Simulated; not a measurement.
# ScSiS3: what a guessed cell relaxes into, part 2 of 4

Aim: relax a trial structure of ScSiS3 and see where it ends.

DFT PBE, scalar-relativistic, plane waves, PAW. Earlier steps stand in the parts before.

## Step 5: Final relaxation

The end of the coarse run is made exact in the group found at a tolerance of 0.06 Å and reduced to its primitive cell.

input.yaml

```yaml
crystal:
  lattice:
    - [4.8845378659, 0.0, 0.0]
    - [0.0, 4.8845378659, 0.0]
    - [0.0, 0.0, 4.8845378659]
  atoms:
    - { symbol: Sc, position: [0.0, 0.0, 0.0] }
    - { symbol: Si, position: [0.5, 0.5, 0.5] }
    - { symbol: S, position: [0.5, 0.0, 0.0] }
    - { symbol: S, position: [0.0, 0.5, 0.0] }
    - { symbol: S, position: [0.0, 0.0, 0.5] }
basis:
  ecutwfc: 420
kpoints:
  mp_grid: { grid: [8, 8, 8] }
hamiltonian:
  xc: pbe
scf:
  occupations: { method: gaussian, width: 0.1 }
output:
  forces: true
  stress: true
  eigenvalues: true
  write_density: true
  write_potential: true
  elf: true
  volumetric_format: npy
relax:
  adjacent_minimum: "off"
  f_tol: 0.01
  max_steps: 80
  cell: { stress_tol: 0.05 }
```

The run is started by

```
$ dft run input.yaml --threads 1 --pin off --max-ram 2560MiB --backend cpu --events-out ev --progress --plain --runs-dir out
```

Output:

```text
Warning: RAYON_NUM_THREADS=1 ignored (pool sized by the plan → 1); use --threads N
Engine: dft, x86_64-unknown-linux-gnu
Pseudopotentials: kind: paw
Pseudopotential: Sc, paw, valence charge 11, recommended cutoff 420 eV (normal), Sc.paw
Pseudopotential: Si, paw, valence charge 4, recommended cutoff 420 eV (normal), Si.paw
Pseudopotential: S, paw, valence charge 6, recommended cutoff 420 eV (normal), S.paw
Functional definition: PBE
  parameter kappa = 0.804
  parameter beta = 0.06672455060314922
  exchange = pbe_x(kappa = kappa, mu = beta*pi^2/3)
  correlation = pbe_c(beta = beta)
Crystal: 5 atoms, lattice volume = 116.539 Å³
Basis set: ecut = 420 eV, 2301 PW (Γ), exchange–correlation on 72×72×72 points (8 copies of the dense FFT grid, shifted against one another)
Bands: 22, of which v1, the nominal top of the filled ones, is band 17 counted from 1 (16 counted from 0)
Symmetry: 48 space group operations
Space group: Pm-3m (ITA 221), of the structure as read, at distance tolerance 4.9e-5 Å
k-points: 35 of 512
Non-local potential: Sc, projectors of the file, l = 0: 3, l = 1: 2, l = 2: 3, l = 3: 1
Non-local potential: Si, projectors of the file, l = 0: 2, l = 1: 2, l = 2: 2
Non-local potential: S, projectors of the file, l = 0: 2, l = 1: 2, l = 2: 2
PAW form: soft (Blöchl's): semilocal exchange-correlation on the pseudo side does not see the compensation charge
PAW one-centre angular grid: Sc, 590 points (default); XC on 64 Gauss nodes
PAW one-centre angular grid: Si, 110 points (default); XC on 64 Gauss nodes
PAW one-centre angular grid: S, 110 points (default); XC on 64 Gauss nodes
Initial density: superposition of atomic densities (neutral atoms: chi_scale 0, normalization atom), corrected by the library's trained network
Initial wavefunctions: pseudopotential atomic-orbital guess
Functional: x = pbe(κ = 0.804, μ = 0.2195149727645171), c = pbe(β = 0.06672455060314922)
SCF iter   1: F=—  HF=-5478.611153 eV  |F-HF|=—  |Δ(HF+E_count)|=         —  Δρ=1.93e-3  dr2=5.43e-3  ethr=1.77e-3  ⟨swp⟩=6.0  Hψ=3836  notcnv=0
preconditioner: auto → Resta (q_TF=auto, 2.211 Å⁻¹)  ε∞=7.4  [insulator: Δε(μ)=0.114 eV  Ē_g=6.786 eV  σ=0.100 eV  W_gap=0.58  n_scr=18 (ndim 8)  ℏωp=17.2 eV  f_vac=0.000  D(μ)=1.63/eV (n_scr^D=6)  ε∞_Penn≈7.4]
SCF iter   2: F=—  HF=-5478.610964 eV  |F-HF|=—  |Δ(HF+E_count)|=   1.89e-4  Δρ=1.04e-3  dr2=1.25e-3  ethr=1.64e-5  ⟨swp⟩=1.1  Hψ=1062  notcnv=0
SCF iter   3: F=—  HF=-5478.611204 eV  |F-HF|=—  |Δ(HF+E_count)|=   2.40e-4  Δρ=1.50e-4  dr2=3.27e-5  ethr=3.80e-6  ⟨swp⟩=2.2  Hψ=1217  notcnv=0
SCF iter   4: F=—  HF=-5478.611359 eV  |F-HF|=—  |Δ(HF+E_count)|=   1.55e-4  Δρ=4.32e-5  dr2=1.57e-6  ethr=9.92e-8  ⟨swp⟩=2.0  Hψ=1167  notcnv=0
SCF iter   5: F=—  HF=-5478.611361 eV  |F-HF|=—  |Δ(HF+E_count)|=   1.30e-6  Δρ=1.47e-5  dr2=2.36e-7  ethr=4.77e-9  ⟨swp⟩=2.0  Hψ=1006  notcnv=0
SCF iter   6: F=-5478.611361 eV  HF=-5478.611361 eV  |F-HF|=3.03e-9  |Δ(HF+E_count)|=   1.88e-7  Δρ=2.37e-6  dr2=8.79e-9  ethr=3.03e-10  ⟨swp⟩=11.4  Hψ=5044  notcnv=0
SCF 1 converged in 6 iterations: F = -5478.611361 eV  dr2 = 8.79e-9
relax step   1: F+E_penalty+E_count = -5478.61136085 eV  Δ(F+E_penalty+E_count) = +0.000e0 eV  max|allowed force component| = 8.862e-30 eV/Å  Δτ_max = 0.0000 Å  P = -0.050 GPa  Ω = 116.539 Å³  (6 SCF iters, dr2 threshold 1.00e-7 eV, accepted)
Crystal: 5 atoms, lattice volume = 116.451 Å³
Initial density: handed on by an earlier stage of this run
Initial wavefunctions: those handed on with the density
iter 1 solved again at ethr=5.13e-8 eV; its pass at ethr=3.10e-3 eV (dr2=1.69e-5 eV) is discarded
SCF iter   1: F=—  HF=-5478.611234 eV  |F-HF|=—  |Δ(HF+E_count)|=         —  Δρ=6.48e-5  dr2=1.64e-5  ethr=5.13e-8  ⟨swp⟩=1.1  Hψ=4021  notcnv=0
preconditioner: auto → Resta (q_TF=auto, 2.211 Å⁻¹)  ε∞=7.4  [insulator: Δε(μ)=0.114 eV  Ē_g=6.789 eV  σ=0.100 eV  W_gap=0.58  n_scr=18 (ndim 8)  ℏωp=17.2 eV  f_vac=0.000  D(μ)=1.65/eV (n_scr^D=6)  ε∞_Penn≈7.4]
SCF iter   2: F=—  HF=-5478.611385 eV  |F-HF|=—  |Δ(HF+E_count)|=   1.51e-4  Δρ=2.49e-5  dr2=2.19e-6  ethr=4.98e-8  ⟨swp⟩=2.6  Hψ=1184  notcnv=0
SCF iter   3: F=—  HF=-5478.611381 eV  |F-HF|=—  |Δ(HF+E_count)|=   3.85e-6  Δρ=8.41e-6  dr2=1.64e-7  ethr=6.62e-9  ⟨swp⟩=2.7  Hψ=1202  notcnv=0
SCF iter   4: F=—  HF=-5478.611381 eV  |F-HF|=—  |Δ(HF+E_count)|=   4.53e-8  Δρ=1.91e-6  dr2=6.52e-9  ethr=4.96e-10  ⟨swp⟩=2.5  Hψ=1341  notcnv=0
SCF iter   5: F=-5478.611381 eV  HF=-5478.611381 eV  |F-HF|=2.46e-10  |Δ(HF+E_count)|=   2.32e-9  Δρ=4.43e-7  dr2=2.88e-10  ethr=1.92e-11  ⟨swp⟩=6.3  Hψ=3653  notcnv=0
SCF 2 converged in 5 iterations: F = -5478.611381 eV  dr2 = 2.88e-10
relax step   2: F+E_penalty+E_count = -5478.61138099 eV  Δ(F+E_penalty+E_count) = -2.014e-5 eV  max|allowed force component| = 1.219e-30 eV/Å  Δτ_max = 0.0000 Å  P = -0.005 GPa  Ω = 116.451 Å³  energy of the carried Pulay correction = +5.052e-6 eV  (5 SCF iters, dr2 threshold 6.34e-9 eV, accepted)
Initial wavefunctions: pseudopotential atomic-orbital guess (no wavefunctions were taken with the density)
iter 1 solved again at ethr=3.89e-8 eV; its pass at ethr=3.10e-3 eV (dr2=1.28e-5 eV) is discarded
SCF iter   1: F=—  HF=-5478.611225 eV  |F-HF|=—  |Δ(HF+E_count)|=         —  Δρ=3.45e-6  dr2=1.07e-8  ethr=3.89e-8  ⟨swp⟩=3.4  Hψ=5747  notcnv=0
SCF iter   2: F=—  HF=-5478.611377 eV  |F-HF|=—  |Δ(HF+E_count)|=   1.52e-4  Δρ=2.12e-6  dr2=6.31e-9  ethr=3.24e-11  ⟨swp⟩=3.1  Hψ=1628  notcnv=0
SCF iter   3: F=—  HF=-5478.611377 eV  |F-HF|=—  |Δ(HF+E_count)|=  7.77e-10  Δρ=1.18e-6  dr2=1.56e-9  ethr=1.91e-11  ⟨swp⟩=1.8  Hψ=879  notcnv=0
SCF iter   4: F=—  HF=-5478.611377 eV  |F-HF|=—  |Δ(HF+E_count)|=  7.09e-11  Δρ=4.35e-7  dr2=1.50e-10  ethr=4.72e-12  ⟨swp⟩=2.4  Hψ=1140  notcnv=0
SCF iter   5: F=-5478.611377 eV  HF=-5478.611377 eV  |F-HF|=0.00e0  |Δ(HF+E_count)|=  1.20e-10  Δρ=3.85e-8  dr2=3.67e-12  ethr=1.00e-12  ⟨swp⟩=6.4  Hψ=3415  notcnv=0
SCF 3 converged in 5 iterations: F = -5478.611377 eV  dr2 = 3.67e-12
relax step   3: F+E_penalty+E_count = -5478.61137725 eV  Δ(F+E_penalty+E_count) = +3.746e-6 eV  max|allowed force component| = 3.829e-31 eV/Å  Δτ_max = 0.0000 Å  P = -0.005 GPa  Ω = 116.451 Å³  stress off target by 5.05e-3 GPa  SCF on the basis re-selected at this cell (its energy is not comparable with the rows above)  (5 SCF iters)
basis re-selected at this cell: Δ(F+E_penalty+E_count) = +3.746e-6 eV, ΔP = -0.000 GPa vs the last step (what re-selecting the basis moved, of the pressure what is left beyond the Pulay correction that the steps carried, after the strain that the cell walked since its last selection, with what the two solves' SCF thresholds leave and, on support functions, any second-order correction that the steps lacked; it is no measure of the basis error at this ecutwfc). This SCF's stress stands 5.05e-3 GPa from its target on what of the cell is left free (relax.cell.stress_tol is 5.00e-2 GPa) and its largest allowed force component is 3.83e-31 eV/Å (relax.f_tol is 1.00e-2 eV/Å): within both
SCF converged after 5 iterations
Free energy (F): -5478.611377 eV
Harris-Foulkes:  -5478.611377 eV  (|F-HF|=0.00e0)
Internal energy: -5478.603136 eV  (E = F + TS)
E sigma→0 (E₀):  -5478.607256 eV
Entropy (-TS):   -0.008242 eV (-1.648 meV/atom)
Fermi energy:    4.885868 eV
--- Per-component energies (eV) ---
  E_band       = -209.880982
  E_kinetic    = 612.901248
  E_local      = -1700.081270  (includes V_loc(G=0)·N_el)
  E_nonlocal   = 192.154481
  E_hartree    = 624.345163
  E_xc         = -447.228571
  E_vxc        = -433.055913  (∫ρ·V_xc dr)
  E_paw        = -3266.558613  (= ΣΔE_a)
  E_vpaw       = -130.489801  (= ΣTr[D̂ρ^β])
  E_aug_tail   = 0.000023  (compensation charges beyond the density's cutoff)
  E_ewald      = -1494.135596
  E_smearing   = -0.008242  (= −TS)
  E_closure    = 0.000000  (closes the sum)
  Σ components = -5478.611377   (vs F -5478.611377, Δ=0.00e0)
--- Forces (eV/Å), atoms counted from 1 ---
  atom   1  Sc     0.00000000     0.00000000    -0.00000000
  atom   2  Si    -0.00000000     0.00000000     0.00000000
  atom   3  S      0.00000000    -0.00000000    -0.00000000
  atom   4  S      0.00000000    -0.00000000     0.00000000
  atom   5  S      0.00000000     0.00000000     0.00000000
  max |Σ_I F_I| component: 9.86e-32 eV/Å
--- Stress (GPa, compression-positive) ---
       -0.005049       0.000000       0.000000
        0.000000      -0.005049       0.000000
        0.000000       0.000000      -0.005049
  P = ⅓ Tr σ = -0.0050 GPa (-0.050 kbar)
--- Band table (eV; the first three rows and the last of 35) ---
  k-point 0: bands = ["-43.2894", "-21.9904", "-21.9904", "-21.9904", "-7.5617", "-6.1502", "-6.1502", "-1.3924", "1.7116", "1.7116", "1.7116", "4.2843", "4.2843", "4.2843", "4.6778", "4.6778", "4.6778", "7.1120", "7.1120", "7.1120", "7.3640", "7.3640"]
  k-point 1: bands = ["-43.2893", "-21.9927", "-21.9903", "-21.9903", "-7.5060", "-6.1665", "-6.1461", "-1.4648", "1.7691", "1.7691", "1.8163", "4.1164", "4.1164", "4.1969", "4.4049", "4.6277", "4.6277", "7.0468", "7.1286", "7.2166", "7.2166", "7.4414"]
  k-point 2: bands = ["-43.2892", "-21.9984", "-21.9902", "-21.9902", "-7.3562", "-6.2228", "-6.1363", "-1.6103", "1.9405", "1.9405", "1.9855", "3.6454", "3.6454", "3.9777", "4.0022", "4.6642", "4.6642", "6.3909", "6.9240", "6.9240", "7.1697", "8.0988"]
  k-point 34: bands = ["-43.2886", "-22.0054", "-22.0054", "-22.0054", "-6.2120", "-6.2120", "-6.2120", "-1.6386", "0.5630", "1.0209", "1.0209", "1.0209", "2.5402", "2.5402", "5.5060", "5.5060", "5.5060", "7.0423", "7.0423", "7.0423", "9.8569", "9.8569"]
--- Relaxed structure (2 steps of the walk, 2 accepted, 1 SCFs on fresh bases) ---
  F+E_penalty+E_count = -5478.61137725 eV   max|allowed force component| = 3.829e-31 eV/Å   (the final SCF, on the basis selected at the relaxed cell)
  cell:  # Å, volume = 116.4514 Å³
    - [4.883316993889794, 3.2098832406453924e-35, 0.0]
    - [2.407412430484045e-35, 4.883316993889794, 6.018531076210112e-36]
    - [8.024708101613481e-36, 6.018531076210112e-36, 4.883316993889794]
  atoms:
    - { symbol: Sc, position: [-9.066642341940251e-36, 2.3616395681158073e-36, -1.0267998122242605e-38] }
    - { symbol: Si, position: [0.5, 0.5, 0.5] }
    - { symbol: S, position: [0.5, -1.745559680781249e-36, 4.00451926767463e-37] }
    - { symbol: S, position: [3.665675329640623e-36, 0.5, 4.004519267674632e-37] }
    - { symbol: S, position: [5.308555029199445e-36, 7.187598685569849e-37, 0.5] }
```

Run time: 21 s. Hardware: 1 thread of Intel Xeon Platinum 8259CL at 2.50GHz (Skylake/Cascade Lake), shared host; peak memory 0.48 GiB.

The steps of the relaxation:

```
step  E - E(step 1) (eV/cell)  largest force component (eV/Å)  pressure (GPa)  volume (Å³)
   1                   0.0000                          0.0000           -0.05       116.54
   2                   0.0000                          0.0000           -0.01       116.45
   3                   0.0000                          0.0000           -0.01       116.45
```

Step 1 is the start. Step 3 repeats the geometry before it on a plane-wave basis chosen anew for that cell, so its energy need not be comparable with the rows above.

|  | before | after | change |
| --- | --- | --- | --- |
| a (Å) | 4.885 | 4.883 | 0.0 % |
| b (Å) | 4.885 | 4.883 | 0.0 % |
| c (Å) | 4.885 | 4.883 | 0.0 % |
| volume (Å³/atom) | 23.31 | 23.29 | -0.1 % |
| shortest distance (Å) | 2.442 | 2.442 | 0.0 % |
| space group (0.01 Å) | Pm-3m | Pm-3m | same |

Forces and stress were held to the start's 48 operations: a distortion of lower symmetry was not tested.

Density in a lattice plane of the grid's cell (edges 4.88 and 4.88 Å, at 0.000 of the third edge), which holds Sc and S.

Ten even steps from ' ' (0.02 e/Å³) to '@' (7.37 e/Å³):
```
@@%%**--..      ......      ......      ..--**%%
**++--..          ..............          ..--++
::::..              ..........              ..::
                                                
                                                
                                                
......                                      ....
........                                  ......
    ....                                  ....  
    ......                              ......  
    ....                                  ....  
........                                  ......
......                                      ....
                                                
                                                
                                                
::::..              ..........              ..::
**++--..          ..............          ..--++
@@%%**--..      ......      ......      ..--**%%
@@@@##==..      ......      ......      ..==##@@
```
Columns run along the first of these edges and rows up along the second, over one cell in 24 and 20 even steps from the bottom left corner. Atoms in the plane (fractional): Sc at (1.00, 1.00), S at (0.50, 0.00), S at (0.00, 0.50).

ELF in the same plane.

Ten even steps from '0' (0.00) to '9' (0.90):
```
247742489973137998424774
777621489987678998412677
764201368999999986310246
211000246889998864200011
444321123567776532112344
998864211234443211246889
999987421011111012478999
889998631000000013689998
136898742000000024789863
004898752000000025789840
136898742000000024789863
889998631000000013689998
999987421011111012478999
998864211234443211246889
444321123567776532112344
211000246889998864200011
764201368999999986310246
777621489987678998412677
247742489973137998424774
016852489951015998425861
```
Columns run along the first of these edges and rows up along the second, over one cell in 24 and 20 even steps from the bottom left corner. Atoms in the plane (fractional): Sc at (1.00, 1.00), S at (0.50, 0.00), S at (0.00, 0.50).

Both are smooth fields of the valence electrons: close to the nuclei they are not physical.

Maxima of ELF outside the ion cores: 0.90 on the S–Sc line, 0.9 Å from S; 0.90 in the shell around Si, 0.8 Å from Si.

## Step 6: The kicked end on a coarse mesh

The end of the kicked run is made exact in the group found at a tolerance of 0.05 Å and reduced to its primitive cell.

input.yaml

```yaml
crystal:
  lattice:
    - [4.8894604857, 0.0, 0.0]
    - [0.5389682557, 5.3389653232, 0.0]
    - [1.8591469756, 1.8315999693, 8.591907664]
  atoms:
    - { symbol: Sc, position: [0.4631054186, 0.974967701, 0.4347412041] }
    - { symbol: Sc, position: [0.1069038559, 0.049369365, 0.9908052682] }
    - { symbol: Si, position: [0.9883879711, 0.5764777062, 0.3872580053] }
    - { symbol: Si, position: [0.8866229011, 0.7584871307, 0.7890760125] }
    - { symbol: S, position: [0.9984715147, 0.0097477115, 0.2919278613] }
    - { symbol: S, position: [0.1527782419, 0.0704674294, 0.6809873973] }
    - { symbol: S, position: [0.6209266074, 0.930741604, 0.9728159752] }
    - { symbol: S, position: [0.6989547593, 0.6123122678, 0.6321635969] }
    - { symbol: S, position: [0.1225726087, 0.512580838, 0.9476395492] }
    - { symbol: S, position: [0.4612761212, 0.5048482464, 0.3725851301] }
basis:
  ecutwfc: 420
kpoints:
  mp_grid: { grid: [4, 4, 2] }
hamiltonian:
  xc: pbe
scf:
  occupations: { method: gaussian, width: 0.1 }
  lower_state_search: "off"
output:
  forces: true
  stress: true
  eigenvalues: true
```

The run is started by

```
$ dft run input.yaml --threads 1 --pin off --max-ram 2560MiB --backend cpu --events-out ev --progress --plain --runs-dir out
```

Output, cut to the lines that bear on the results:

```text
[...]
SCF converged after 8 iterations
Free energy (F): -10965.298199 eV
[...]
E sigma→0 (E₀):  -10965.290554 eV
Entropy (-TS):   -0.015290 eV (-1.529 meV/atom)
Fermi energy:    6.817129 eV
[...]
--- Forces (eV/Å), atoms counted from 1 ---
  atom   1  Sc    -0.22753941    -0.02305401     0.03971981
  atom   2  Sc     0.03291695    -0.19100701    -0.23688142
  atom   3  Si     0.03071487    -0.07676471     0.01104415
[...]
  atom   5  S      0.04322290    -0.18558553     0.28097663
  atom   6  S     -0.20368176    -0.15776275     0.03545249
  atom   7  S     -0.04458653     0.07831433    -0.22926077
  atom   8  S      0.32286652     0.10081063    -0.02845000
[...]
--- Stress (GPa, compression-positive) ---
        0.185840      -0.790246       0.277284
       -0.790246      -0.985794      -0.400534
        0.277285      -0.400533      -1.381323
  P = ⅓ Tr σ = -0.7271 GPa (-7.271 kbar)
--- Band table (eV; the first three rows and the last of 20) ---
[...]
```

Wall time 17 s (1 thread of Intel Xeon Platinum 8259CL at 2.50GHz (Skylake/Cascade Lake), shared host); peak memory 0.52 GiB.

The probe gives pressure -0.7 GPa, largest force 0.42 eV/Å, gap on this mesh none (metal). A guess like this is first relaxed loosely on the coarse mesh.

[end of part 2 of 4]
